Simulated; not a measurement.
# ThTe2 (CdCl2 type): other levels of theory at one geometry, part 3 of 4

Task: rerun one cell of ThTe2 (CdCl2 type) with changes to the functional and spin–orbit coupling, and weigh what each level gives against its time. This structure was made by substitution into a known type, so it needn't be the compound's stable form.

DFT at several levels, plane waves, PAW. Earlier steps stand in the parts before.

## Step 5: LDA

input.yaml

```yaml
crystal:
  lattice:
    - [2.2687635532, 1.3098712482, 8.654209512]
    - [-2.2687635532, 1.3098712482, 8.654209512]
    - [0.0, -2.6197424964, 8.654209512]
  atoms:
    - { symbol: Th, position: [0.0, 0.0, 0.0] }
    - { symbol: Te, position: [0.265962744, 0.265962744, 0.265962744] }
    - { symbol: Te, position: [0.734037256, 0.734037256, 0.734037256] }
basis:
  ecutwfc: 420
  ecutrho_ratio: 4
kpoints:
  mp_grid: { grid: [6, 6, 6] }
hamiltonian:
  xc: lda
scf:
  occupations: { method: gaussian, width: 0.05 }
output:
  forces: true
  stress: true
  eigenvalues: true
  populations: true
  hubbard: { sites: [{ species: Th, l: f }] }
```

Launch:

```sh
dft run input.yaml --threads 2 --pin off --max-ram 3072MiB --backend cpu --events-out ev --progress --plain --runs-dir out
```

The program printed:

```text
Warning: RAYON_NUM_THREADS=2 ignored (pool sized by the plan → 2); use --threads N
basis.fft_grid_basis auto: the FFT boxes are laid along the combinations [[1, 0, -1], [0, 1, -1], [0, 0, 1]] of the cell's own vectors, 4.538, 4.538 and 9.042 Å long. The dense box has 32×32×64 points. Along the cell's own vectors, as sized, it would have 64×64×64, 4.00 times as many. Of the 12 symmetry operations that the crystal satisfies within crystal.symmetry.tolerance (time reversal apart; of a slab, those that keep its plane) the dense box along the cell's own vectors carries 12, and the one as laid loses 8 of those. basis.fft_grid_basis: typed keeps the cell's own vectors: state it where this run's energies or levels are differenced outside the engine with another run's, or held beside a run that keeps those vectors.
Th: projections on atomic orbitals take those of the free atom [Xe 4f14 5d10] 5f0 6s2 6p6 6d2 7s2, of charge +0.00 (hamiltonian.pseudopotentials.projection_atoms); the dataset's partial waves leave at most 9.8e-5 of an orbital's norm unspanned inside its sphere
Engine: dft, x86_64-unknown-linux-gnu
Pseudopotentials: kind: paw
Pseudopotential: Th, paw, valence charge 12, recommended cutoff 420 eV (normal), Th.paw
Pseudopotential: Te, paw, valence charge 16, recommended cutoff 420 eV (normal), Te.paw
Functional definition: SPW92
  exchange = slater_x
  correlation = pw_c
Crystal: 3 atoms, lattice volume = 154.311 Å³
Basis set: ecut = 420 eV, 3023 PW (Γ), FFT grids on a1−a3, a2−a3, a3
Bands: 27, of which v1, the nominal top of the filled ones, is band 22 counted from 1 (21 counted from 0)
Symmetry: 12 space group operations
Space group: R-3m (ITA 166), of the structure as read, at distance tolerance 5.4e-5 Å
k-points: 32 of 216
Non-local potential: Th, projectors of the file, l = 0: 3, l = 1: 2, l = 2: 2, l = 3: 3
Non-local potential: Te, projectors of the file, l = 0: 2, l = 1: 2, l = 2: 2, l = 3: 2
PAW form: soft (Blöchl's): semilocal exchange-correlation on the pseudo side does not see the compensation charge
PAW frozen core: Th, regenerated for the run's functional, and the local potential with it (the file was generated under x = pbe(κ = 0.804, μ = 0.2195149727645171), c = pbe(β = 0.06672455060314922))
PAW frozen core: Te, regenerated for the run's functional, and the local potential with it (the file was generated under x = pbe(κ = 0.804, μ = 0.2195149727645171), c = pbe(β = 0.06672455060314922))
PAW one-centre angular grid: Th, 590 points (default); XC on 64 Gauss nodes
PAW one-centre angular grid: Te, 590 points (default); XC on 64 Gauss nodes
Initial density: superposition of atomic densities (neutral atoms: chi_scale 0, normalization atom), corrected by the library's trained network
Initial wavefunctions: pseudopotential atomic-orbital guess
Functional: x = slater, c = lda
SCF iter   1: F=—  HF=-26529.695114 eV  |F-HF|=—  |Δ(HF+E_count)|=         —  Δρ=3.26e-3  dr2=7.37e-3  ethr=1.77e-3  ⟨swp⟩=6.0  Hψ=3627  notcnv=0
preconditioner: auto → Resta (q_TF=auto, 2.213 Å⁻¹)  ε∞=5.5  [insulator: Δε(μ)=1.684 eV  Ē_g=5.652 eV  σ=0.050 eV  W_gap=1.00  n_scr=30 (ndim 8)  ℏωp=12.0 eV  f_vac=0.262  D(μ)=0.00/eV (n_scr^D=0)  ε∞_Penn≈5.5]
SCF iter   2: F=—  HF=-26529.691933 eV  |F-HF|=—  |Δ(HF+E_count)|=   3.18e-3  Δρ=1.81e-3  dr2=2.06e-3  ethr=1.68e-5  ⟨swp⟩=2.0  Hψ=1953  notcnv=0  defer=30
SCF iter   3: F=—  HF=-26529.691764 eV  |F-HF|=—  |Δ(HF+E_count)|=   1.69e-4  Δρ=3.22e-4  dr2=3.48e-4  ethr=4.68e-6  ⟨swp⟩=2.0  Hψ=1563  notcnv=0  defer=30
SCF iter   4: F=—  HF=-26529.691664 eV  |F-HF|=—  |Δ(HF+E_count)|=   9.97e-5  Δρ=1.46e-4  dr2=4.77e-5  ethr=7.92e-7  ⟨swp⟩=3.0  Hψ=1504  notcnv=0  defer=30
SCF iter   5: F=—  HF=-26529.691735 eV  |F-HF|=—  |Δ(HF+E_count)|=   7.14e-5  Δρ=5.93e-5  dr2=9.52e-6  ethr=1.09e-7  ⟨swp⟩=2.0  Hψ=1504  notcnv=0  defer=30
SCF iter   6: F=—  HF=-26529.691735 eV  |F-HF|=—  |Δ(HF+E_count)|=   3.20e-7  Δρ=1.84e-5  dr2=1.37e-6  ethr=2.16e-8  ⟨swp⟩=3.0  Hψ=1536  notcnv=0  defer=30
SCF iter   7: F=—  HF=-26529.691736 eV  |F-HF|=—  |Δ(HF+E_count)|=   8.85e-7  Δρ=5.29e-6  dr2=1.69e-7  ethr=3.12e-9  ⟨swp⟩=2.0  Hψ=1088  notcnv=0  defer=30
SCF iter   8: F=-26529.691736 eV  HF=-26529.691736 eV  |F-HF|=6.13e-9  |Δ(HF+E_count)|=   1.39e-7  Δρ=2.25e-6  dr2=1.76e-8  ethr=2.27e-10  ⟨swp⟩=9.7  Hψ=3306  notcnv=0
SCF 1 converged in 8 iterations: F = -26529.691736 eV  dr2 = 1.76e-8
SCF converged after 8 iterations
Free energy (F): -26529.691736 eV
Harris-Foulkes:  -26529.691736 eV  (|F-HF|=6.13e-9)
Internal energy: -26529.691736 eV  (E = F + TS)
E sigma→0 (E₀):  -26529.691736 eV
Fermi energy:    4.903237 eV
--- Per-component energies (eV) ---
  E_band       = -753.572408
  E_kinetic    = 586.603926
  E_local      = -5094.981347  (includes V_loc(G=0)·N_el)
  E_nonlocal   = -445.961487
  E_hartree    = 2701.663142
  E_xc         = -631.983061
  E_vxc        = -386.015127  (∫ρ·V_xc dr)
  E_paw        = -20711.760551  (= ΣΔE_a)
  E_vpaw       = -816.545181  (= ΣTr[D̂ρ^β])
  E_aug_tail   = -0.000412  (compensation charges beyond the density's cutoff)
  E_ewald      = -2934.870148
  E_core_change = 1.598201  (= ΣΔE_core)
  E_smearing   = -0.000000  (= −TS)
  E_closure    = 0.000000  (closes the sum)
  Σ components = -26529.691736   (vs F -26529.691736, Δ=0.00e0)
--- Forces (eV/Å), atoms counted from 1 ---
  atom   1  Th     0.00000000     0.00000000    -0.00000000
  atom   2  Te     0.00000000     0.00000000     0.46230667
  atom   3  Te    -0.00000000    -0.00000000    -0.46230667
  max |Σ_I F_I| component: 5.55e-17 eV/Å
--- Stress (GPa, compression-positive) ---
       -2.408067       0.000000      -0.000000
        0.000000      -2.408067       0.000000
       -0.000000       0.000000      -1.937870
  P = ⅓ Tr σ = -2.2513 GPa (-22.513 kbar)
--- Band table (eV; the first three rows and the last of 32) ---
  k-point 0: bands = ["-35.1259", "-30.9419", "-30.9419", "-30.9414", "-30.9414", "-30.9296", "-30.9295", "-30.9284", "-30.9284", "-30.9278", "-30.9278", "-13.0777", "-12.8286", "-12.8286", "-5.9754", "-5.0737", "1.5956", "2.5648", "2.5648", "3.6878", "4.0216", "4.0216", "6.3674", "6.3674", "6.4318", "6.7665", "6.7665"]
  k-point 1: bands = ["-35.1246", "-30.9419", "-30.9416", "-30.9413", "-30.9410", "-30.9295", "-30.9294", "-30.9284", "-30.9283", "-30.9279", "-30.9277", "-13.0510", "-12.9192", "-12.8449", "-5.7636", "-5.1590", "1.8250", "2.3606", "2.6714", "3.2420", "3.8429", "4.0163", "5.9986", "6.4265", "6.6277", "6.7698", "6.7737"]
  k-point 2: bands = ["-35.1220", "-30.9419", "-30.9417", "-30.9411", "-30.9392", "-30.9294", "-30.9292", "-30.9282", "-30.9280", "-30.9279", "-30.9275", "-13.0960", "-12.9899", "-12.8770", "-5.4899", "-5.1604", "1.6789", "2.4118", "2.7683", "2.9031", "3.7118", "3.8517", "5.8178", "6.4674", "6.5030", "6.7154", "6.8045"]
  k-point 31: bands = ["-35.1259", "-30.9419", "-30.9419", "-30.9414", "-30.9414", "-30.9296", "-30.9295", "-30.9284", "-30.9284", "-30.9278", "-30.9278", "-13.0777", "-12.8286", "-12.8286", "-5.9653", "-5.0890", "1.7294", "2.5677", "2.5677", "3.4159", "4.0157", "4.0157", "6.3699", "6.3699", "6.4032", "6.7660", "6.7660"]
--- Löwdin populations: 3 sites ---
  site symbol       q [e]
     0     Th     11.6305
     1     Te     16.1427
     2     Te     16.1427
  spilling = 0.001911 (of n_electrons = 44.000000)
--- Occupation matrices: 1 shell (Löwdin-built; ε = 2.00e-2, provisional) ---
  Th0 f_5F: site group D3d (-3m)
  Th0 f_5F -      Tr n = 0.3047  λ = 0.002 0.028 0.028 0.031 0.062 0.062 0.092  [z3 0.60 (A2u 1.00) A2u(1.00) | 3× x(x2-3y2) 0.33 (T2u 1.00) Eu(0.67) | 2× z(x2-y2) 0.42 (T1u 1.00) Eu(1.00) | y(3x2-y2) 0.60 (T1u 1.00) A2u(1.00)]
  Tr n, λ and their labels are of the run-group-symmetrised matrices; stabiliser: 24 of 24 elements of G0×{1,Θ} (closed), max defect 2.9e-16 at τ = 4.2e-3
```

It took 2.4 s on 2 threads of Intel Xeon 6975P-C (Granite Rapids), shared host; peak memory 0.53 GiB.

Result: volume 51.437 Å³/atom, pressure -2.25 GPa, gap on the mesh 1.67 eV.

(Part 3 of 4 ends here.)
